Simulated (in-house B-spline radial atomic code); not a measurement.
# Np³⁹⁺: excited configurations in jj coupling

How much energy does it take to promote electrons of Np³⁹⁺ to other shells? Each configuration is solved by itself and compared with the reference.

Program: in-house B-spline radial atomic code version 1. Level of theory: Dirac-Hartree-Fock, average of configuration, Fermi nucleus, basis-set limit. These are calculated values, not measurements, unless marked.

## Step 1: The atom as given

| Quantity | Value |
| --- | --- |
| element | neptunium (Z = 93) |
| charge | +39 |
| electrons | 54 |
| configuration | 1s2 2s2 2p6 3s2 3p6 3d10 4s2 4p6 4d10 4f-6 4f+2 |
| Hamiltonian | Dirac-Coulomb |
| nucleus | Fermi, rms radius 5.744 fm |

In configurations, a minus sign after the shell means j = l − 1/2 and a plus sign j = l + 1/2; the count of electrons follows.

Input settings:

```ini
Z = 93
electrons = 54.0
configuration = 1s2 2s2 2p6 3s2 3p6 3d10 4s2 4p6 4d10 4f-6 4f+2
hamiltonian = dirac
method = hf
spin_polarised = False
nucleus = fermi
rms_radius = 5.743554869145866
mass_number = 237
atomic_mass = 237.04817164
speed_of_light = 137.035999084
```

The reference is known from an earlier run: -27996.565025 hartree in all. Up to eight levels, counted from the top:

| orbital | occupation | energy (eV) | <r> (bohr) |
| --- | --- | --- | --- |
| 3d5/2 | 6 | -5162.93 | 0.1377 |
| 4s1/2 | 2 | -2884.12 | 0.3057 |
| 4p1/2 | 2 | -2719.29 | 0.3025 |
| 4p3/2 | 4 | -2438.35 | 0.3331 |
| 4d3/2 | 4 | -2179.08 | 0.3244 |
| 4d5/2 | 6 | -2110.82 | 0.3341 |
| 4f5/2 | 6 | -1787.88 | 0.3096 |
| 4f7/2 | 2 | -1767.18 | 0.3140 |

## Step 2: Run with 1s2 2s2 2p6 3s2 3p6 3d10 4s2 4p6 4d-3 4d+6 4f+8 8g-1

Settings: those of step 1 with these lines changed.

```diff
@@ -2,3 +2,3 @@
 electrons = 54.0
-configuration = 1s2 2s2 2p6 3s2 3p6 3d10 4s2 4p6 4d10 4f-6 4f+2
+configuration = 1s2 2s2 2p6 3s2 3p6 3d10 4s2 4p6 4d-3 4d+6 4f+8 8g-1
 hamiltonian = dirac
```

From the run's result record (rounded, not every field):

```text
{
  "status": "converged",
  "iterations": 9,
  "energy [hartree]": {"total": -27927.36051, "kinetic": 34501.0208387, "nuclear": -69180.7533034, "coulomb": 7165.01985264, "exact_exchange": -412.647897978},
  "breit [hartree]": {"gaunt": 42.9909, "retardation": -4.502011, "frequency_dependence": -1.057679},
  "qed [hartree]": {"self_energy": 35.44867, "uehling": -8.989786, "wichmann_kroll": 0.484482},
  "total_with_corrections [hartree]": -27862.948605,
  "orbitals [hartree, bohr; first row names the columns]": [
    ["name", "occ", "eps", "<r>"],
    ["1s1/2", 2.0, -4450.8042, 0.013439],
    ["2s1/2", 2.0, -888.09577, 0.055574],
    ["2p1/2", 2.0, -857.80584, 0.044987],
    ["2p3/2", 4.0, -709.16827, 0.055307],
    ["3s1/2", 2.0, -269.47771, 0.14411],
    ["3p1/2", 2.0, -255.63923, 0.13528],
    ["3p3/2", 4.0, -220.90673, 0.15354],
    ["3d3/2", 4.0, -199.09835, 0.13228],
    ["3d5/2", 6.0, -192.71567, 0.13785],
    ["4s1/2", 2.0, -107.90213, 0.30457],
    ["4p1/2", 2.0, -101.22941, 0.30157],
    ["4p3/2", 4.0, -91.656727, 0.33132],
    ["4d3/2", 3.0, -81.14969, 0.32333],
    ["4d5/2", 6.0, -79.990866, 0.33115],
    ["4f7/2", 8.0, -67.140911, 0.31072],
    ["8g7/2", 1.0, -12.94411, 2.0579]
  ],
  "sum_r [bohr^k]": {"-1": 744.0363, "1": 13.01647, "2": 8.154761},
  "energy_minus_base [hartree]": 69.2045152,
  "energy_minus_base_with_corrections [hartree]": 69.053769
}
```

It took 0.96 s on 1 thread, shared host.

energy_minus_base is the energy less that of the reference run.

## Step 3: Configuration 1s2 2s2 2p6 3s2 3p6 3d10 4s2 4p6 4d10 4f-1 4f+7

Settings: those of step 2 with these lines changed.

```diff
@@ -2,3 +2,3 @@
 electrons = 54.0
-configuration = 1s2 2s2 2p6 3s2 3p6 3d10 4s2 4p6 4d-3 4d+6 4f+8 8g-1
+configuration = 1s2 2s2 2p6 3s2 3p6 3d10 4s2 4p6 4d10 4f-1 4f+7
 hamiltonian = dirac
```

Result record:

```text
{
  "status": "converged",
  "iterations": 8,
  "energy [hartree]": {"total": -27993.9050048, "kinetic": 34571.363085, "nuclear": -69433.7815196, "coulomb": 7283.25390889, "exact_exchange": -414.74047915},
  "breit [hartree]": {"gaunt": 43.08831, "retardation": -4.513937, "frequency_dependence": -1.056142},
  "qed [hartree]": {"self_energy": 35.43922, "uehling": -8.988337, "wichmann_kroll": 0.4844043},
  "total_with_corrections [hartree]": -27929.4141478,
  "orbitals [hartree, bohr; first row names the columns]": [
    ["name", "occ", "eps", "<r>"],
    ["1s1/2", 2.0, -4448.054, 0.013439],
    ["2s1/2", 2.0, -885.41306, 0.05558],
    ["2p1/2", 2.0, -855.13708, 0.044994],
    ["2p3/2", 4.0, -706.46578, 0.055315],
    ["3s1/2", 2.0, -267.10167, 0.1442],
    ["3p1/2", 2.0, -253.30384, 0.1354],
    ["3p3/2", 4.0, -218.51979, 0.15366],
    ["3d3/2", 4.0, -196.84734, 0.13231],
    ["3d5/2", 6.0, -190.22853, 0.13795],
    ["4s1/2", 2.0, -106.05333, 0.30555],
    ["4p1/2", 2.0, -99.614087, 0.30262],
    ["4p3/2", 4.0, -89.825166, 0.33281],
    ["4d3/2", 4.0, -79.450406, 0.32513],
    ["4d5/2", 6.0, -78.066348, 0.33326],
    ["4f5/2", 1.0, -65.513941, 0.30976],
    ["4f7/2", 7.0, -65.188609, 0.31339]
  ],
  "sum_r [bohr^k]": {"-1": 746.757, "1": 11.33123, "2": 3.506687},
  "energy_minus_base [hartree]": 2.66002044,
  "energy_minus_base_with_corrections [hartree]": 2.58822614
}
```

Run time: 1.1 s. Hardware: 1 thread, shared host.

## Step 4: Configuration 1s2 2s2 2p6 3s2 3p6 3d10 4s2 4p6 4d10 4f-2 4f+6

Settings: those of step 3 with these lines changed.

```diff
@@ -2,3 +2,3 @@
 electrons = 54.0
-configuration = 1s2 2s2 2p6 3s2 3p6 3d10 4s2 4p6 4d10 4f-1 4f+7
+configuration = 1s2 2s2 2p6 3s2 3p6 3d10 4s2 4p6 4d10 4f-2 4f+6
 hamiltonian = dirac
```

Result record:

```text
{
  "status": "converged",
  "iterations": 8,
  "energy [hartree]": {"total": -27994.2641728, "kinetic": 34572.7078967, "nuclear": -69436.7508559, "coulomb": 7282.459276, "exact_exchange": -412.680489611},
  "breit [hartree]": {"gaunt": 43.09514, "retardation": -4.513909, "frequency_dependence": -1.055883},
  "qed [hartree]": {"self_energy": 35.43727, "uehling": -8.988299, "wichmann_kroll": 0.4844022},
  "total_with_corrections [hartree]": -27929.7681168,
  "orbitals [hartree, bohr; first row names the columns]": [
    ["name", "occ", "eps", "<r>"],
    ["1s1/2", 2.0, -4448.0213, 0.013439],
    ["2s1/2", 2.0, -885.37858, 0.05558],
    ["2p1/2", 2.0, -855.10453, 0.044995],
    ["2p3/2", 4.0, -706.42969, 0.055315],
    ["3s1/2", 2.0, -267.07388, 0.1442],
    ["3p1/2", 2.0, -253.32546, 0.13543],
    ["3p3/2", 4.0, -218.46203, 0.15365],
    ["3d3/2", 4.0, -196.91288, 0.13238],
    ["3d5/2", 6.0, -190.13295, 0.1379],
    ["4s1/2", 2.0, -106.04253, 0.30557],
    ["4p1/2", 2.0, -99.679706, 0.3026],
    ["4p3/2", 4.0, -89.783423, 0.33287],
    ["4d3/2", 4.0, -79.578205, 0.32499],
    ["4d5/2", 6.0, -77.969139, 0.33343],
    ["4f5/2", 2.0, -65.553849, 0.30973],
    ["4f7/2", 6.0, -65.141386, 0.31351]
  ],
  "sum_r [bohr^k]": {"-1": 746.7889, "1": 11.32894, "2": 3.50526},
  "energy_minus_base [hartree]": 2.30085242,
  "energy_minus_base_with_corrections [hartree]": 2.23425717
}
```

It took 0.76 s on 1 thread, shared host.

## Step 5: Energies above the reference

| net move | configuration | energy above the reference (eV) | with Breit, QED, recoil (eV) | largest <r> (bohr) |
| --- | --- | --- | --- | --- |
| 4×4f5/2 → 4×4f7/2 | 1s2 2s2 2p6 3s2 3p6 3d10 4s2 4p6 4d10 4f-2 4f+6 | 62.609 | 60.797 | 0.333 |
| 5×4f5/2 → 5×4f7/2 | 1s2 2s2 2p6 3s2 3p6 3d10 4s2 4p6 4d10 4f-1 4f+7 | 72.383 | 70.429 | 0.333 |
| 4d3/2, 6×4f5/2 → 6×4f7/2, 8g7/2 | 1s2 2s2 2p6 3s2 3p6 3d10 4s2 4p6 4d-3 4d+6 4f+8 8g-1 | 1883.15 | 1879.05 | 2.06 |

What this shows: At the bottom stands 4×4f5/2 → 4×4f7/2 (62.609 eV), at the top 4d3/2, 6×4f5/2 → 6×4f7/2, 8g7/2 (1883.15 eV). Koopmans' estimate of the ionisation threshold is 1767.18 eV; 1 configuration exceeds it by over 2 % and could autoionise. These are averages over configurations, without correlation, not spectroscopic levels.
